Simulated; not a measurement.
# Y3In3NiGe2 (element-swapped structure): how the settings move a single-point run

Aim: see which settings change the result for Y3In3NiGe2 (element-swapped structure), by how much, and at what cost.

Computed with an electronic-structure code (reference: DFT PBE, plane waves, PAW, scalar-relativistic, no spin polarisation, unless a step's input says otherwise).

## (1) The starting structure

The structure is orthorhombic, space group Amm2 (No. 38). The conventional cell has a = 4.432 Å, b = 10.478 Å, c = 10.478 Å, α = 90.00°, β = 90.00°, γ = 90.00°. Around In (site symmetry m) lie 1 In at 2.38 Å and 1 Ge at 2.59 Å. In (site symmetry mm2) has 4 Y at 3.07 Å and 2 Ni at 3.25 Å and 2 Ge at 3.35 Å as nearest neighbours. Y (site symmetry m) has 1 Ni at 2.99 Å and 2 In at 3.07 Å and 1 Y at 3.31 Å and 2 Ge at 3.36 Å as nearest neighbours. Around Y (site symmetry mm2) lie 4 Ge at 3.00 Å and 2 Y at 3.31 Å. Around Ge (site symmetry m) lie 1 In at 2.59 Å. Ni (site symmetry mm2) is surrounded by 4 In at 2.78 Å and 2 Y at 2.99 Å.

Coordinates:

```
In Y Ge Ni
1.0
     7.40909    0.00000    0.00000
     0.00000    7.40909    0.00000
     0.00000    0.00000    4.43227
In Y Ge Ni
3 3 2 1
Direct
  0.22680 0.00000 0.50000
  0.77320 0.77320 0.50000
  0.00000 0.22680 0.50000
  0.59630 0.00000 0.00000
  0.40370 0.40370 0.00000
  0.00000 0.59630 0.00000
  0.33333 0.66667 0.50000
  0.66667 0.33333 0.50000
  0.00000 0.00000 0.00000
```

## (2) Baseline

The input, input.yaml:

```yaml
crystal:
  lattice:
    - [7.409089, 0.0, 0.0]
    - [0.0, 7.409089, 0.0]
    - [0.0, 0.0, 4.432273]
  atoms:
    - { symbol: In, position: [0.2268, 0.0, 0.5] }
    - { symbol: In, position: [0.7732, 0.7732, 0.5] }
    - { symbol: In, position: [0.0, 0.2268, 0.5] }
    - { symbol: "Y", position: [0.5963, 0.0, 0.0] }
    - { symbol: "Y", position: [0.4037, 0.4037, 0.0] }
    - { symbol: "Y", position: [0.0, 0.5963, 0.0] }
    - { symbol: Ge, position: [0.33333, 0.66667, 0.5] }
    - { symbol: Ge, position: [0.66667, 0.33333, 0.5] }
    - { symbol: Ni, position: [0.0, 0.0, 0.0] }
  symmetry: { tolerance: 0.0003 }
kpoints:
  mp_grid: { grid: [3, 3, 4], shift: [0, 0, 0] }
magnetization:
  spin_polarized: false
scf:
  occupations: { method: fermi_dirac, width: 0.0394 }
hamiltonian:
  pseudopotentials: { kind: paw }
  xc: pbe
basis:
  ecutwfc: 420
output:
  forces: true
  stress: true
  eigenvalues: true
```

Launch:

```
$ dft run input.yaml --threads 1 --pin off --max-ram 2560MiB --backend cpu --events-out ev --progress --plain --runs-dir out
```

The log of the run, shortened:

```text
Warning: RAYON_NUM_THREADS=1 ignored (pool sized by the plan → 1); use --threads N
[...]
Pseudopotentials: kind: paw
Pseudopotential: In, paw, valence charge 13, recommended cutoff 420 eV (normal), In.paw
Pseudopotential: Y, paw, valence charge 11, recommended cutoff 420 eV (normal), Y.paw
Pseudopotential: Ge, paw, valence charge 14, recommended cutoff 420 eV (normal), Ge.paw
Pseudopotential: Ni, paw, valence charge 18, recommended cutoff 420 eV (normal), Ni.paw
Functional definition: PBE
[...]
Crystal: 9 atoms, lattice volume = 243.308 Å³
Basis set: ecut = 420 eV, 4775 PW (Γ), exchange–correlation on 100×100×60 points (8 copies of the dense FFT grid, shifted against one another)
Bands: 71, of which v1, the nominal top of the filled ones, is band 59 counted from 1 (58 counted from 0)
Symmetry: 4 space group operations
Space group: Amm2 (ITA 38), of the structure as read, at distance tolerance 1.9e-3 Å
k-points: 12 of 36 (time reversal used)
[...]
SCF iter   1: F=—  HF=-42768.970990 eV  |F-HF|=—  |Δ(HF+E_count)|=         —  Δρ=2.90e-3  dr2=2.85e-2  ethr=1.77e-3  ⟨swp⟩=6.4  Hψ=3097  notcnv=0  defer=13
[...]
SCF iter   9: F=-42768.970330 eV  HF=-42768.970330 eV  |F-HF|=6.34e-9  |Δ(HF+E_count)|=   1.07e-8  Δρ=1.74e-6  dr2=1.52e-8  ethr=8.47e-11  ⟨swp⟩=9.8  Hψ=3188  notcnv=0
[...]
SCF converged after 9 iterations
Free energy (F): -42768.970330 eV
[...]
E sigma→0 (E₀):  -42768.951209 eV
Entropy (-TS):   -0.038243 eV (-4.249 meV/atom)
Fermi energy:    9.154111 eV
[...]
--- Forces (eV/Å), atoms counted from 1 ---
  atom   1  In     2.90555488    -2.52461328     0.00000000
  atom   2  In    -0.02245236    -0.02245236     0.00000000
  atom   3  In    -2.52461328     2.90555488     0.00000000
  atom   4  Y      0.18580435     0.15447884     0.00000000
  atom   5  Y      0.04457223     0.04457223     0.00000000
  atom   6  Y      0.15447884     0.18580435     0.00000000
  atom   7  Ge     0.11689770    -0.71498881     0.00000000
  atom   8  Ge    -0.71498881     0.11689770     0.00000000
[...]
--- Stress (GPa, compression-positive) ---
        0.310705     -10.885012       0.000000
      -10.885012       0.310705       0.000000
        0.000000       0.000000      -4.826188
  P = ⅓ Tr σ = -1.4016 GPa (-14.016 kbar)
--- Band table (eV; the first three rows and the last of 12) ---
[...]
```

It took 22 s on 1 thread of Arm Neoverse V2, shared host; peak memory 0.54 GiB.

## (3) Changing settings: symmetry.detect false, occupations.method cold, occupations.width 0.001, ecutwfc 44.1 Ry, tolerance left out

Changes to input.yaml since step 2:

```diff
@@ -15,3 +15,3 @@
     - { symbol: Ni, position: [0.0, 0.0, 0.0] }
-  symmetry: { tolerance: 0.0003 }
+  symmetry: { detect: false }
 kpoints:
@@ -21,3 +21,3 @@
 scf:
-  occupations: { method: fermi_dirac, width: 0.0394 }
+  occupations: { method: cold, width: 0.001 }
 hamiltonian:
@@ -26,3 +26,3 @@
 basis:
-  ecutwfc: 420
+  ecutwfc: "44.1 Ry"
 output:
```

Launch:

```
$ dft run input.yaml --threads 1 --pin off --max-ram 2560MiB --backend cpu --events-out ev --progress --plain --runs-dir out
```

The log of the run, shortened:

```text
Warning: RAYON_NUM_THREADS=1 ignored (pool sized by the plan → 1); use --threads N
[...]
[... 6 set-up lines as earlier in the session ...]
[...]
Crystal: 9 atoms, lattice volume = 243.308 Å³
Basis set: ecut = 600.0110667240353 eV, 8137 PW (Γ), exchange–correlation on 120×120×72 points (8 copies of the dense FFT grid, shifted against one another)
Bands: 71, of which v1, the nominal top of the filled ones, is band 59 counted from 1 (58 counted from 0)
Symmetry: 1 space group operations
k-points: 19 of 36 (time reversal used)
[...]
Free energy (F): -42768.957824 eV
[...]
E sigma→0 (E₀):  -42768.957807 eV
Entropy (-TS):   -0.000049 eV (-0.005 meV/atom)
Fermi energy:    9.144166 eV
[...]
--- Forces (eV/Å), atoms counted from 1 ---
  atom   1  In     2.88925400    -2.50046389     0.00000001
  atom   2  In    -0.03126971    -0.03126243     0.00000001
  atom   3  In    -2.50047163     2.88924651     0.00000003
  atom   4  Y      0.19803530     0.13691891    -0.00000002
  atom   5  Y      0.04741218     0.04739669    -0.00000005
  atom   6  Y      0.13691841     0.19804042    -0.00000002
  atom   7  Ge     0.14318045    -0.72940940    -0.00000001
  atom   8  Ge    -0.72941500     0.14318174     0.00000001
[...]
--- Stress (GPa, compression-positive) ---
        0.360443     -10.868094       0.000000
      -10.868094       0.360389       0.000000
        0.000000       0.000000      -4.926482
  P = ⅓ Tr σ = -1.4019 GPa (-14.019 kbar)
--- Band table (eV; the first three rows and the last of 19) ---
[...]
```

Run time: 71 s. Hardware: 1 thread of Arm Neoverse V2, shared host; peak memory 0.81 GiB.

Changing the use of symmetry, smearing and cutoff moves the energy by -0.7 meV/atom (σ→0 values), and the largest force goes from 3.85 to 3.82 eV/Å. More than one kind of setting changed, and this run alone doesn't tell their shares apart. Cost: 12 SCF cycles against 9, 71 s against 22 s.

## (4) Variant: symmetry.detect false, xc lda, tolerance left out

Changes to input.yaml since step 2:

```diff
@@ -15,3 +15,3 @@
     - { symbol: Ni, position: [0.0, 0.0, 0.0] }
-  symmetry: { tolerance: 0.0003 }
+  symmetry: { detect: false }
 kpoints:
@@ -24,3 +24,3 @@
   pseudopotentials: { kind: paw }
-  xc: pbe
+  xc: lda
 basis:
```

Launch:

```
$ dft run input.yaml --threads 1 --pin off --max-ram 2560MiB --backend cpu --events-out ev --progress --plain --runs-dir out
```

The log of the run, shortened:

```text
Warning: RAYON_NUM_THREADS=1 ignored (pool sized by the plan → 1); use --threads N
[...]
[... 5 set-up lines as earlier in the session ...]
Functional definition: SPW92
[...]
Crystal: 9 atoms, lattice volume = 243.308 Å³
Basis set: ecut = 420 eV, 4775 PW (Γ)
Bands: 71, of which v1, the nominal top of the filled ones, is band 59 counted from 1 (58 counted from 0)
[... 1 set-up line as earlier in the session ...]
k-points: 19 of 36 (time reversal used)
[...]
SCF converged after 9 iterations
Free energy (F): -41812.449872 eV
[...]
E sigma→0 (E₀):  -41812.430425 eV
Entropy (-TS):   -0.038894 eV (-4.322 meV/atom)
Fermi energy:    8.828382 eV
[...]
--- Forces (eV/Å), atoms counted from 1 ---
  atom   1  In     2.44368920    -2.38600700    -0.00000005
  atom   2  In     0.03110985     0.03110957    -0.00000001
  atom   3  In    -2.38600695     2.44368938     0.00000006
  atom   4  Y      0.36039068     0.12619132    -0.00000001
  atom   5  Y      0.09874861     0.09874899    -0.00000001
  atom   6  Y      0.12619149     0.36039109    -0.00000002
  atom   7  Ge     0.06965481    -0.61073447     0.00000003
  atom   8  Ge    -0.61073445     0.06965484    -0.00000002
[...]
--- Stress (GPa, compression-positive) ---
       -4.179479      -9.625553      -0.000000
       -9.625553      -4.179480      -0.000000
        0.000000      -0.000000      -9.109641
  P = ⅓ Tr σ = -5.8229 GPa (-58.229 kbar)
--- Band table (eV; the first three rows and the last of 19) ---
[...]
```

Wall time 34 s (1 thread of Arm Neoverse V2, shared host); peak memory 0.58 GiB.

Total energies don't compare across a change of functional; the pressure goes from -1.4 to -5.8 GPa and the largest force goes from 3.85 to 3.42 eV/Å. At this fixed cell a lower pressure means that this functional prefers a smaller volume than the reference. Cost: 34 s against 22 s.

## (5) Variant: dr2_threshold 1.0e-11, ecutwfc 40.4 Ry

Changes to input.yaml since step 2:

```diff
@@ -22,2 +22,3 @@
   occupations: { method: fermi_dirac, width: 0.0394 }
+  convergence: { dr2_threshold: 1.0e-11 }
 hamiltonian:
@@ -26,3 +27,3 @@
 basis:
-  ecutwfc: 420
+  ecutwfc: "40.4 Ry"
 output:
```

Launch:

```
$ dft run input.yaml --threads 1 --pin off --max-ram 2560MiB --backend cpu --events-out ev --progress --plain --runs-dir out
```

The log of the run, shortened:

```text
Warning: RAYON_NUM_THREADS=1 ignored (pool sized by the plan → 1); use --threads N
[...]
[... 6 set-up lines as earlier in the session ...]
[...]
Crystal: 9 atoms, lattice volume = 243.308 Å³
Basis set: ecut = 549.6700021689576 eV, 7145 PW (Γ), exchange–correlation on 120×120×72 points (8 copies of the dense FFT grid, shifted against one another)
Bands: 71, of which v1, the nominal top of the filled ones, is band 59 counted from 1 (58 counted from 0)
[... 1 set-up line as earlier in the session ...]
[...]
SCF converged after 13 iterations
Free energy (F): -42768.979338 eV
[...]
E sigma→0 (E₀):  -42768.960215 eV
Entropy (-TS):   -0.038247 eV (-4.250 meV/atom)
Fermi energy:    9.153752 eV
[...]
--- Forces (eV/Å), atoms counted from 1 ---
  atom   1  In     2.90418976    -2.52398968     0.00000000
  atom   2  In    -0.02221889    -0.02221889     0.00000000
  atom   3  In    -2.52398968     2.90418976     0.00000000
  atom   4  Y      0.18570192     0.15441753     0.00000000
  atom   5  Y      0.04454220     0.04454220     0.00000000
  atom   6  Y      0.15441753     0.18570192     0.00000000
  atom   7  Ge     0.11679005    -0.71457798     0.00000000
  atom   8  Ge    -0.71457798     0.11679005     0.00000000
[...]
--- Stress (GPa, compression-positive) ---
        0.308101     -10.883544       0.000000
      -10.883544       0.308101       0.000000
        0.000000       0.000000      -4.827722
  P = ⅓ Tr σ = -1.4038 GPa (-14.038 kbar)
--- Band table (eV; the first three rows and the last of 12) ---
[...]
```

Wall time 42 s (1 thread of Arm Neoverse V2, shared host); peak memory 0.67 GiB.

Changing the convergence setting and cutoff moves the energy by -1.0 meV/atom. More plane waves (549.67 against 420 eV) lower the energy, so the reference carries about that much basis error. Cost: 13 SCF cycles against 9, 42 s against 22 s.

## (6) Changing settings: occupations.method methfessel_paxton, occupations.width 0.1, hubbard.sites [{species: Ni, l: d, u_eff: 1.0}], hubbard.double_counting fll

Changes to input.yaml since step 2:

```diff
@@ -21,3 +21,3 @@
 scf:
-  occupations: { method: fermi_dirac, width: 0.0394 }
+  occupations: { method: methfessel_paxton, width: 0.1 }
 hamiltonian:
@@ -25,2 +25,3 @@
   xc: pbe
+  hubbard: { sites: [{ species: Ni, l: d, u_eff: 1.0 }], double_counting: fll }
 basis:
```

Launch:

```
$ dft run input.yaml --threads 1 --pin off --max-ram 2560MiB --backend cpu --events-out ev --progress --plain --runs-dir out
```

The log of the run, shortened:

```text
Warning: RAYON_NUM_THREADS=1 ignored (pool sized by the plan → 1); use --threads N
In: projections on atomic orbitals take those of the free atom [Kr] 4d10 5s2 5p1, of charge +0.00 (hamiltonian.pseudopotentials.projection_atoms); the dataset's partial waves leave at most 3.8e-6 of an orbital's norm unspanned inside its sphere
Y: projections on atomic orbitals take those of the free atom [Ar 3d10] 4s2 4p6 4d1 5s2, of charge +0.00 (hamiltonian.pseudopotentials.projection_atoms); the dataset's partial waves leave at most 3.7e-6 of an orbital's norm unspanned inside its sphere
Ge: projections on atomic orbitals take those of the free atom [Ar] 3d10 4s2 4p2, of charge +0.00 (hamiltonian.pseudopotentials.projection_atoms); the dataset's partial waves leave at most 1.2e-6 of an orbital's norm unspanned inside its sphere
[...]
Free energy (F): -42768.492185 eV
[...]
E sigma→0 (E₀):  -42768.491962 eV
Entropy (-TS):   -0.000893 eV (-0.099 meV/atom)
Fermi energy:    9.132341 eV
[...]
--- Forces (eV/Å), atoms counted from 1 ---
  atom   1  In     2.89249707    -2.51295150     0.00000000
  atom   2  In    -0.02503718    -0.02503718     0.00000000
  atom   3  In    -2.51295150     2.89249707     0.00000000
  atom   4  Y      0.16149646     0.15757446     0.00000000
  atom   5  Y      0.04782913     0.04782913     0.00000000
  atom   6  Y      0.15757446     0.16149646     0.00000000
  atom   7  Ge     0.11595579    -0.71505111     0.00000000
  atom   8  Ge    -0.71505111     0.11595579     0.00000000
[...]
--- Stress (GPa, compression-positive) ---
        0.335144     -10.871727       0.000000
      -10.871727       0.335144       0.000000
        0.000000       0.000000      -4.945244
  P = ⅓ Tr σ = -1.4250 GPa (-14.250 kbar)
--- Band table (eV; the first three rows and the last of 12) ---
[...]
Occupation matrices written to <dir>
```

Wall time 37 s (1 thread of Arm Neoverse V2, shared host); peak memory 0.69 GiB.

Changing the smearing and Hubbard U moves the energy by +51.0 meV/atom (σ→0 values). The U term adds an energy of its own, so the shift says nothing about which run is better. Cost: 16 SCF cycles against 9, 37 s against 22 s.

## (7) Side by side

```
                                                                                                                                         run     ending                                               energy change  pressure (GPa)  gap (eV)  force (eV/Å)  cycles  time
                                                                                                                                   reference  converged                                                           0            -1.4      0.00          3.85       9  22 s
                             1: symmetry.detect false, occupations.method cold, occupations.width 0.001, ecutwfc 44.1 Ry, tolerance left out  converged                                         -0.7 meV/atom (σ→0)            -1.4      0.00          3.82      12  71 s
                                                                                        2: symmetry.detect false, xc lda, tolerance left out  converged                                              not comparable            -5.8      0.00          3.42       9  34 s
                                                                                                   3: dr2_threshold 1.0e-11, ecutwfc 40.4 Ry  converged                                               -1.0 meV/atom            -1.4      0.00          3.85      13  42 s
4: occupations.method methfessel_paxton, occupations.width 0.1, hubbard.sites [{species: Ni, l: d, u_eff: 1.0}], hubbard.double_counting fll  converged  +51.0 meV/atom (σ→0) (U changed: no physical gain or loss)            -1.4      0.00          3.83      16  37 s
```

Residual by cycle in the longest SCF loop of each run; runs are numbered as in the table. The quantity is the density residual dr2, in eV.

```
cycle  reference    run 1   run 2    run 3   run 4
    1     0.0285   0.0346   0.102   0.0289    13.2
    2    0.00959   0.0119  0.0275  0.00973     118
    4     1.4e-4  0.00122  3.4e-4   1.8e-4    5.63
    5     1.7e-5  0.00442  8.5e-5   1.4e-5    3.11
    6     4.3e-6   0.0012  7.5e-6   3.3e-6    4.57
    8     1.3e-7   1.8e-4  1.4e-7   1.7e-7   0.502
    9     1.5e-8   1.3e-5  4.7e-8   3.0e-8  0.0911
   11          -   1.1e-6       -  2.1e-10  3.3e-4
   12          -   1.3e-8       -  3.9e-11  5.4e-5
   13          -        -       -  4.0e-12  6.6e-5
   15          -        -       -        -  1.1e-6
   16          -        -       -        -  1.5e-8
```

**Reading.** A changed U is a change of model: its shifts are not errors of convergence. Of the variants the dearest is «symmetry.detect false, occupations.method cold, occupations.width 0.001, ecutwfc 44.1 Ry, tolerance left out» (71 s), the cheapest «symmetry.detect false, xc lda, tolerance left out» (34 s), on a shared host. The reference leaves spin out although Ni can carry a moment, so its state need not be the lowest.

Caveats on the reference run: its mesh is coarse for a cell with so small a gap or none; the cell is far from equilibrium (forces up to 3.8 eV/Å), so its values aren't those of the relaxed material; the structure is made up and not relaxed.
